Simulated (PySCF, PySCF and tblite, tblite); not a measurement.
# C5H8N2S: a path driven as rotation about a bond, and NMR exchange

How fast is rotation about a bond in C5H8N2S (`CSc1ccn(C)n1`), and when do the exchanging lines merge?

Computed with tblite 0.8.0 (tight binding) and PySCF 2.14.0 (DFT, with response routines of our own); each step states its level. Atoms count from 0 throughout.

## Step 1: The molecule as given

16 atoms, charge 0, multiplicity 1; geometry from: force field or distance geometry start.

Bonds of the start (Å): C0–H10 1.08, C0–H8 1.10, C0–H9 1.09, C0–S1 1.82, C2–C3 1.43, C2–N7 1.33, C3–C4 1.38, C3–H11 1.07, C4–H12 1.09, C4–N5 1.36, C6–H13 1.10, C6–H14 1.10, C6–H15 1.11, N5–C6 1.44, N5–N7 1.36, S1–C2 1.73.

## Step 2: GFN2-xTB relaxation, start minimum

The job: settings as JSON, then the geometry in Å.

```
{"job": {"xc": "GFN2-xTB", "basis": "xTB", "kind": "relax"}, "charge": 0, "multiplicity": 1}
C      2.942700    -0.736600     0.084200
S      2.366400     0.814000    -0.672800
C      0.655800     0.695400    -0.428200
C     -0.275400     1.685500    -0.857900
C     -1.504000     1.185400    -0.462100
N     -1.259500    -0.013100     0.128400
C     -2.223400    -0.913100     0.696300
N      0.057900    -0.329800     0.171600
H      2.671800    -0.776600     1.146000
H      2.503500    -1.597900    -0.429600
H      4.020200    -0.793600     0.003900
H     -0.077000     2.607500    -1.354300
H     -2.508100     1.584400    -0.565200
H     -2.151000    -1.872200     0.171100
H     -3.229400    -0.487800     0.584100
H     -1.998000    -1.042500     1.773300
```

The run is started by

```sh
> OMP_NUM_THREADS=1 python ens_run.py task.json out
```

The driver reads the study from task.json and runs its stages one after another.

The program printed:

```text
step      E/eV     max force
  0    -649.25608    1.357
  1    -649.29993    0.560
  2    -649.31821    0.228
  3    -649.32292    0.140
  4    -649.32483    0.104
  5    -649.32703    0.108
  6    -649.32799    0.069
  7    -649.32854    0.072
  8    -649.32902    0.069
  9    -649.32955    0.071
 10    -649.33000    0.068
 11    -649.33036    0.052
 12    -649.33069    0.055
 13    -649.33110    0.060
 14    -649.33164    0.079
 15    -649.33225    0.080
 16    -649.33280    0.063
 17    -649.33323    0.047
 18    -649.33356    0.043
 19    -649.33384    0.039
 20    -649.33410    0.040
 21    -649.33436    0.039
 22    -649.33464    0.053
 23    -649.33493    0.049
 24    -649.33520    0.047
 25    -649.33545    0.040
 26    -649.33571    0.041
 27    -649.33599    0.045
 28    -649.33627    0.054
 29    -649.33650    0.051
 30    -649.33667    0.042
 31    -649.33681    0.037
 32    -649.33691    0.022
 33    -649.33697    0.018
 34    -649.33700    0.017
 35    -649.33702    0.017
 36    -649.33704    0.014
 37    -649.33706    0.015
 38    -649.33709    0.012
 39    -649.33710    0.011
 40    -649.33712    0.009
 41    -649.33712    0.005
 42    -649.33713    0.003
 43    -649.21637    1.473
 44    -649.29909    0.831
 45    -649.32957    0.537
 46    -649.33558    0.301
 47    -649.33775    0.136
 48    -649.33823    0.069
 49    -649.33840    0.036
 50    -649.33848    0.023
 51    -649.33855    0.022
 52    -649.33860    0.017
 53    -649.33863    0.012
 54    -649.33864    0.009
 55    -649.33865    0.010
 56    -649.33866    0.009
 57    -649.33866    0.009
 58    -649.33867    0.006
 59    -649.33868    0.009
 60    -649.33869    0.008
 61    -649.33869    0.006
 62    -649.33870    0.005
 63    -649.33870    0.007
 64    -649.33871    0.008
 65    -649.33871    0.006
 66    -649.33872    0.008
 67    -649.33872    0.009
 68    -649.33873    0.015
 69    -649.33875    0.022
 70    -649.33878    0.025
 71    -649.33880    0.018
 72    -649.33883    0.012
 73    -649.33886    0.013
 74    -649.33890    0.026
 75    -649.33898    0.039
 76    -649.33907    0.043
 77    -649.33918    0.032
 78    -649.33927    0.021
 79    -649.33937    0.030
 80    -649.33939    0.052
 81    -649.33957    0.043
 82    -649.33968    0.029
 83    -649.33977    0.067
 84    -649.33993    0.039
 85    -649.34004    0.028
 86    -649.34020    0.091
 87    -649.34045    0.035
 88    -649.34063    0.030
 89    -649.34100    0.040
 90    -649.34116    0.033
 91    -649.34150    0.027
 92    -649.34162    0.028
 93    -649.34163    0.072
 94    -649.34180    0.028
 95    -649.34192    0.020
 96    -649.34218    0.021
 97    -649.34230    0.038
 98    -649.34246    0.048
 99    -649.34282    0.048
100    -649.34318    0.056
101    -649.34285    0.154
102    -649.34374    0.046
103    -649.34397    0.023
104    -649.34399    0.076
105    -649.34416    0.026
106    -649.34422    0.024
107    -649.34436    0.025
108    -649.34440    0.021
109    -649.34444    0.019
110    -649.34447    0.016
111    -649.34451    0.020
112    -649.34454    0.016
113    -649.34457    0.019
114    -649.34460    0.021
115    -649.34464    0.020
116    -649.34469    0.023
117    -649.34475    0.026
118    -649.34480    0.034
119    -649.34487    0.035
120    -649.34495    0.026
121    -649.34503    0.020
122    -649.34505    0.012
123    -649.34507    0.013
124    -649.34509    0.011
125    -649.34512    0.011
126    -649.34514    0.009
127    -649.34515    0.009
128    -649.34516    0.009
129    -649.34518    0.008
130    -649.34520    0.008
131    -649.34520    0.008
132    -649.34521    0.008
133    -649.34522    0.004
134    -649.34523    0.004
135    -649.34523    0.004
136    -649.34523    0.005
137    -649.34523    0.005
138    -649.34524    0.004
139    -649.34524    0.004
140    -649.34524    0.004
141    -649.34525    0.005
142    -649.34525    0.007
143    -649.34526    0.007
144    -649.34526    0.005
145    -649.34527    0.006
146    -649.34528    0.006
147    -649.34528    0.006
148    -649.34529    0.005
149    -649.34530    0.006
150    -649.34530    0.006
151    -649.34530    0.008
152    -649.34531    0.006
153    -649.34531    0.004
154    -649.34531    0.004
155    -649.34532    0.004
156    -649.34532    0.004
157    -649.34532    0.004
158    -649.34532    0.003
```

The energy fell by 0.089 eV, and the atoms moved 0.44 Å (root mean square).

## Step 3: Relaxed scan, rotation

The job: settings as JSON, then the geometry in Å.

```
{"job": {"xc": "GFN2-xTB", "basis": "xTB", "coordinate": [["t", [3, 2, 1, 0], 0.5], ["t", [7, 2, 1, 0], 0.5]], "kind": "drive"}, "charge": 0, "multiplicity": 1}
C      2.852363    -0.804581     0.004751
S      2.400143     0.813351    -0.678652
C      0.674661     0.750565    -0.430192
C     -0.259469     1.746260    -0.772065
C     -1.466255     1.223588    -0.375742
N     -1.223430     0.009003     0.155887
C     -2.168182    -0.917749     0.706404
N      0.076876    -0.290317     0.128374
H      2.537668    -0.848681     1.042116
H      2.358309    -1.580734    -0.570379
H      3.931001    -0.888979    -0.077125
H     -0.057450     2.689002    -1.234202
H     -2.458940     1.622801    -0.433631
H     -1.614960    -1.791215     1.045024
H     -2.897175    -1.221124    -0.048085
H     -2.696524    -0.473329     1.552497
```

The program printed:

```text
point  coordinate     E/eV
  0    -75.000     -649.33219
  1    -60.100     -649.30036
  2    -45.100     -649.26337
  3    -30.100     -649.22483
  4    -15.000     -649.19329
  5      0.200     -649.18122
  6     15.300     -649.17935
  7     30.300     -649.18980
  8     45.400     -649.20322
  9     60.400     -649.22311
 10     75.300     -649.23599
 11     90.300     -649.24047
```

The highest point is number 6, 3.5 kcal/mol above the first.

## Step 4: Nudged elastic band, leg 1

The job, as its differences from that of step 3:

```diff
@@ -1,2 +1,2 @@
-{"job": {"xc": "GFN2-xTB", "basis": "xTB", "coordinate": [["t", [3, 2, 1, 0], 0.5], ["t", [7, 2, 1, 0], 0.5]], "kind": "drive"}, "charge": 0, "multiplicity": 1}
+{"job": {"xc": "GFN2-xTB", "basis": "xTB", "kind": "neb"}, "charge": 0, "multiplicity": 1}
 C      2.852363    -0.804581     0.004751
```

The program printed:

```text
image   E - E0 / eV
  0       0.0000
  1       0.0728
  2       0.1481
  3       0.1674
  4       0.1495
  5       0.1184
  6       0.1031
```

The highest point is number 3, 3.9 kcal/mol above the first.

## Step 5: Saddle search, leg 1

The job: settings as JSON, then the geometry in Å.

```
{"job": {"xc": "GFN2-xTB", "basis": "xTB", "kind": "saddle"}, "charge": 0, "multiplicity": 1}
C      3.010008    -0.485204    -0.457855
S      2.361573     0.703608     0.763842
C      0.660927     0.582072     0.322816
C      0.023458     1.171381    -0.782013
C     -1.283031     0.760387    -0.673779
N     -1.363949    -0.015450     0.427102
C     -2.524361    -0.674553     0.953779
N     -0.193951    -0.127565     1.038448
H      2.644883    -1.478481    -0.214922
H      2.691593    -0.191718    -1.453853
H      4.091202    -0.455070    -0.378438
H      0.469774     1.791343    -1.531827
H     -2.139595     0.962368    -1.286488
H     -2.190974    -1.522234     1.550347
H     -3.154629    -1.024387     0.137110
H     -3.102928     0.003500     1.585729
```

The program printed:

```text
step      E/eV     max force
  0    -649.17797   0.0414
  1    -649.18053   0.1297
  2    -649.18006   0.0369
  3    -649.18104   0.0363
  4    -649.18027   0.2062
  5    -649.18160   0.0245
  6    -649.18212   0.0198
  7    -649.18243   0.0977
  8    -649.18243   0.0114
  9    -649.18278   0.0292
 10    -649.18259   0.0042
 11    -649.18278   0.0058
 12    -649.18297   0.0117
 13    -649.18315   0.0129
 14    -649.18331   0.0128
 15    -649.18349   0.0194
 16    -649.18365   0.0129
 17    -649.18375   0.0361
 18    -649.18373   0.0054
 19    -649.18380   0.0114
 20    -649.18385   0.0144
 21    -649.18388   0.0067
 22    -649.18389   0.0030
lowest wavenumbers (cm-1): -44.7 71.2 114.7 133.4 204.7 211.0
```

Point group C1; 1 imaginary mode, 45i cm⁻¹, carried by C0, S1, C3. Steps downhill from it reached both ends.

## Step 6: Shieldings, start: PBE0/pcSseg-1

The job: settings as JSON, then the geometry in Å.

```
{"job": {"kind": "nmr", "xc": "PBE0", "basis": "pcSseg-1", "pop": false}, "charge": 0, "multiplicity": 1}
C      2.852363    -0.804581     0.004751
S      2.400143     0.813351    -0.678652
C      0.674661     0.750565    -0.430192
C     -0.259469     1.746260    -0.772065
C     -1.466255     1.223588    -0.375742
N     -1.223430     0.009003     0.155887
C     -2.168182    -0.917749     0.706404
N      0.076876    -0.290317     0.128374
H      2.537668    -0.848681     1.042116
H      2.358309    -1.580734    -0.570379
H      3.931001    -0.888979    -0.077125
H     -0.057450     2.689002    -1.234202
H     -2.458940     1.622801    -0.433631
H     -1.614960    -1.791215     1.045024
H     -2.897175    -1.221124    -0.048085
H     -2.696524    -0.473329     1.552497
```

The program printed:

```text
coarse grid: 14144 points
cycle   1  E = -702.3781279277  dE =  1.410e+00  |g| = 4.168e-01  |ddm| = 3.806e+00
cycle   2  E = -702.3466280946  dE =  3.150e-02  |g| = 5.877e-01  |ddm| = 8.692e-01
cycle   3  E = -702.4189675196  dE = -7.234e-02  |g| = 1.082e-01  |ddm| = 4.933e-01
cycle   4  E = -702.4211907116  dE = -2.223e-03  |g| = 4.558e-02  |ddm| = 1.141e-01
cycle   5  E = -702.4216423029  dE = -4.516e-04  |g| = 1.406e-02  |ddm| = 4.598e-02
cycle   6  E = -702.4216832654  dE = -4.096e-05  |g| = 4.340e-03  |ddm| = 1.528e-02
cycle   7  E = -702.4216868655  dE = -3.600e-06  |g| = 1.894e-03  |ddm| = 5.488e-03
final grid: 132752 points
cycle   8  E = -702.4685125502  dE = -3.175e-05  |g| = 9.095e-03  |ddm| = 3.284e-02
cycle   9  E = -702.4685024942  dE =  1.006e-05  |g| = 1.104e-02  |ddm| = 1.780e-02
cycle  10  E = -702.4685327508  dE = -3.026e-05  |g| = 1.408e-03  |ddm| = 1.079e-02
cycle  11  E = -702.4685331910  dE = -4.402e-07  |g| = 3.747e-04  |ddm| = 1.420e-03
cycle  12  E = -702.4685332202  dE = -2.927e-08  |g| = 9.763e-05  |ddm| = 3.680e-04
cycle  13  E = -702.4685332221  dE = -1.828e-09  |g| = 4.909e-05  |ddm| = 1.154e-04
cycle  14  E = -702.4685332226  dE = -5.261e-10  |g| = 1.624e-05  |ddm| = 6.136e-05
converged SCF energy = -702.4685332226

GIAO shielding tensors (ppm)
atom      isotropic    diamagn.    paramagn.     s11        s22        s33       span
  0 C      168.000     250.068     -82.068    158.870    164.204    180.925     22.055
  1 S      527.383    1055.888    -528.505    336.465    467.272    778.412    441.948
  2 C       34.716     258.489    -223.773    -36.089     24.490    115.748    151.836
  3 C       76.609     257.516    -180.907      4.616     72.978    152.233    147.618
  4 C       52.790     251.078    -198.288    -21.253     46.898    132.724    153.977
  5 N       47.483     331.940    -284.457    -70.027     81.750    130.727    200.754
  6 C      147.598     243.693     -96.095    122.856    130.743    189.196     66.340
  7 N      -63.056     327.256    -390.311   -250.865    -75.485    137.183    388.048
  8 H       28.948      30.881      -1.933     24.074     26.793     35.976     11.902
  9 H       28.980      30.827      -1.848     24.157     26.694     36.089     11.932
 10 H       29.744      27.670       2.074     24.636     26.919     37.678     13.042
 11 H       25.443      32.191      -6.748     22.394     26.129     27.806      5.411
 12 H       24.422      31.215      -6.793     21.644     24.944     26.678      5.034
 13 H       27.498      29.396      -1.898     22.521     27.736     32.238      9.717
 14 H       27.856      28.069      -0.213     23.501     25.861     34.205     10.704
 15 H       27.859      28.064      -0.205     23.490     25.883     34.205     10.715
```

Run time: 13 s. Hardware: 1 thread of AMD EPYC 9B45, shared host; peak memory 0.84 GiB.

This run: HOMO -5.81 eV, LUMO 0.46 eV; dipole 2.95 D.

(Part 1 of 2 ends here.)
